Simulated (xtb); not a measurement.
# GFN0-xTB run of C3H11NSi2 (SMILES C=C(C)[SiH2][SiH2]N)

Aim: the electronic atomisation energy of C3H11NSi2 at GFN0-xTB, from 5 runs. 

The calculation is run with xtb 6.7.1.

6 further runs of the same task are left out: 6 set aside as unsound or not needed.

## 1. The structure to begin with

The species is C3H11NSi2 (17 atoms), meant as a singlet with charge 0. As SMILES, `C=C(C)[SiH2][SiH2]N`. The coordinates come from a GFN2-xTB relaxation. This is one conformer, not always the lowest.

Bond lengths: C1–C2 1.325 Å, C2–C3 1.499 Å, C2–Si4 1.889 Å, Si4–Si5 2.321 Å, Si5–N6 1.730 Å, C1–H7 1.081 Å, C1–H8 1.077 Å, C3–H9 1.090 Å, C3–H10 1.090 Å, C3–H11 1.089 Å, Si4–H12 1.478 Å, Si4–H13 1.473 Å, Si5–H14 1.469 Å, Si5–H15 1.468 Å, N6–H16 1.007 Å, N6–H17 1.007 Å. Some angles: C1–C2–C3 121.2°, C1–C2–Si4 122.7°, C3–C2–Si4 116.1°, C2–Si4–Si5 110.3°, Si4–Si5–N6 115.9°, C2–C1–H7 122.5°, C2–C1–H8 121.7°, C2–C3–H9 110.2°, C2–C3–H10 110.1°, C2–C3–H11 111.6°.

## 2. Energy and forces at GFN0-xTB

Input file mol.xyz:

```xyz
17
C3H11NSi2
C      1.74046000    -0.07379000    -1.98166000
C      1.29221000    -0.35800000    -0.76758000
C      1.46768000    -1.72341000    -0.17565000
Si     0.36279000     0.89658000     0.29628000
Si    -1.84315000     0.23403000     0.57945000
N     -2.82695000     1.27892000     1.54497000
H      2.25309000    -0.80077000    -2.59590000
H      1.62020000     0.90506000    -2.41550000
H      0.49672000    -2.16084000     0.05725000
H      2.02988000    -1.65788000     0.75535000
H      1.99662000    -2.38991000    -0.85523000
H      1.10382000     1.00080000     1.57042000
H      0.52154000     2.21707000    -0.33784000
H     -1.96042000    -1.05247000     1.27973000
H     -2.58024000     0.15240000    -0.68741000
H     -3.02816000     2.20310000     1.19890000
H     -2.64608000     1.32911000     2.53441000
```

Run with:

```
$ xtb mol.xyz -u 0 --grad --gfn 0 --json > mol.out 2> xtb.err
```

Log:

```text
* xtb version 6.7.1
[...]
          :  # basis functions                  58          :
[...]
          :  # electrons                        36          :
[...]
 Zeroth order Hamiltonian       ...        0 min,  0.001 sec ( 12.685%)
[...]
         ::                     SUMMARY                     ::
         :::::::::::::::::::::::::::::::::::::::::::::::::::::
         :: total energy             -18.996244225990 Eh    ::
         :: gradient norm              0.023839751646 Eh/a0 ::
         :: HOMO-LUMO gap              2.951123353037 eV    ::
         ::.................................................::
         :: H0 energy                -19.114919594820 Eh    ::
         :: repulsion energy           0.287410079150 Eh    ::
         :: electrostat energy        -0.163466648562 Eh    ::
         :: -> Gsolv                   0.000000000000 Eh    ::
         ::    -> Gsasa                0.000000000000 Eh    ::
         ::    -> Gshift               0.000000000000 Eh    ::
         :: dispersion energy         -0.005268061758 Eh    ::
         :: short-range corr.         -0.000000000000 Eh    ::
         :: add. restraining           0.000000000000 Eh    ::
         :: total charge              -0.000000000000 e     ::
         :::::::::::::::::::::::::::::::::::::::::::::::::::::
[...]
        18        2.0000           -0.3837527             -10.4424 (HOMO)
        19                         -0.2753010              -7.4913 (LUMO)
[...]
          | TOTAL ENERGY              -18.996244225990 Eh   |
          | GRADIENT NORM               0.023839751646 Eh/α |
          | HOMO-LUMO GAP               2.951123353037 eV   |
           -------------------------------------------------
[...]
```

Standard error:

```text
normal termination of xtb
```

Wall time 0.036 s (1 thread of Arm Neoverse N1, shared host).

## 3. The C atom: the energy at GFN0-xTB

Input file geom.xyz:

```xyz
1
C
C      0.00000     0.00000     0.00000
```

Run the same way, it converges to -1.87986 Eh (log not shown).

## 4. The H atom: the energy at GFN0-xTB

Input file in.coord:

```
$coord angs
     0.0000000     0.0000000     0.0000000  H
$end
```

Run with:

```
$ xtb in.coord --chrg 0 -u 1 --json --gfn 0 -P 1 | tee xtb.out
```

Log:

```text
* xtb version 6.7.1
[...]
          :  # basis functions                   2          :
[...]
          :  # electrons                         1          :
[...]
 Zeroth order Hamiltonian       ...        0 min,  0.000 sec ( 26.542%)
[...]
         ::                     SUMMARY                     ::
         :::::::::::::::::::::::::::::::::::::::::::::::::::::
         :: total energy              -0.438138811313 Eh    ::
         :: gradient norm              0.000000000000 Eh/a0 ::
         :: HOMO-LUMO gap              9.116254400000 eV    ::
         ::.................................................::
         :: H0 energy                 -0.438138811313 Eh    ::
         :: repulsion energy           0.000000000000 Eh    ::
         :: electrostat energy        -0.000000000000 Eh    ::
         :: -> Gsolv                   0.000000000000 Eh    ::
         ::    -> Gsasa                0.000000000000 Eh    ::
         ::    -> Gshift               0.000000000000 Eh    ::
         :: dispersion energy          0.000000000000 Eh    ::
         :: short-range corr.          0.000000000000 Eh    ::
         :: add. restraining           0.000000000000 Eh    ::
         :: total charge              -0.000000000000 e     ::
         :::::::::::::::::::::::::::::::::::::::::::::::::::::
[...]
         1        1.0000           -0.4381388             -11.9224 (HOMO)
         2                         -0.1031226              -2.8061 (LUMO)
[...]
          | TOTAL ENERGY               -0.438138811313 Eh   |
          | GRADIENT NORM               0.000000000000 Eh/α |
          | HOMO-LUMO GAP               9.116254400000 eV   |
           -------------------------------------------------
[...]
```

Standard error:

```text
normal termination of xtb
```

Run time: 0.026 s. Hardware: 1 thread of Arm Neoverse N1, shared host.

## 5. The N atom: a single-point energy at GFN0-xTB

Input file struc.xyz:

```xyz
1

N      0.00000     0.00000     0.00000
```

Run the same way, it converges to -2.65700 Eh (log not shown).

## 6. The Si atom: the energy at GFN0-xTB

Input file input.xyz:

```xyz
1

Si     0.00000000     0.00000000     0.00000000
```

Run the same way, it converges to -1.64860 Eh (log not shown).

## 7. What came out

Level: GFN0-xTB.

| quantity | value |
| --- | --- |
| molecule: total energy | -18.99624 Eh |
| molecule: dipole moment | 1.03 D |
| molecule: HOMO energy | -10.44 eV |
| molecule: LUMO energy | -7.49 eV |
| molecule: HOMO–LUMO gap | 2.95 eV |
| molecule: dispersion energy | -13.83 kJ/mol |
| molecule: largest force on an atom | 0.550 eV/Å |
| molecule: mean polarisability (D4 model) | 109.7 bohr³ |
| C atom: total energy | -1.87986 Eh |
| C atom: dipole moment | 0.00 D |
| C atom: HOMO energy (partly filled) | -9.80 eV |
| C atom: LUMO energy | -9.80 eV |
| C atom: mean polarisability (D4 model) | 12.3 bohr³ |
| H atom: total energy | -0.43814 Eh |
| H atom: dipole moment | 0.00 D |
| H atom: HOMO energy (partly filled) | -11.92 eV |
| H atom: mean polarisability (D4 model) | 5.0 bohr³ |
| N atom: total energy | -2.65700 Eh |
| N atom: dipole moment | 0.00 D |
| N atom: HOMO energy (partly filled) | -11.54 eV |
| N atom: mean polarisability (D4 model) | 7.5 bohr³ |
| Si atom: total energy | -1.64860 Eh |
| Si atom: dipole moment | 0.00 D |
| Si atom: HOMO energy (partly filled) | -8.28 eV |
| Si atom: LUMO energy | -8.28 eV |
| Si atom: mean polarisability (D4 model) | 38.9 bohr³ |
| electronic atomisation energy | 70.285 eV |

**Reading.** The method runs without spin polarisation, so open shells lack the exchange term that lowers high spin: such energies come out too high. The largest force (molecule) is 0.55 eV/Å: the shape isn't a stationary point for this species at this level. Taking the molecule apart into free atoms costs 70.29 eV (1621 kcal/mol), before zero-point energy and without spin-orbit coupling. Tight-binding and semi-empirical models aren't fitted to free atoms, so this value can be far from the true one.
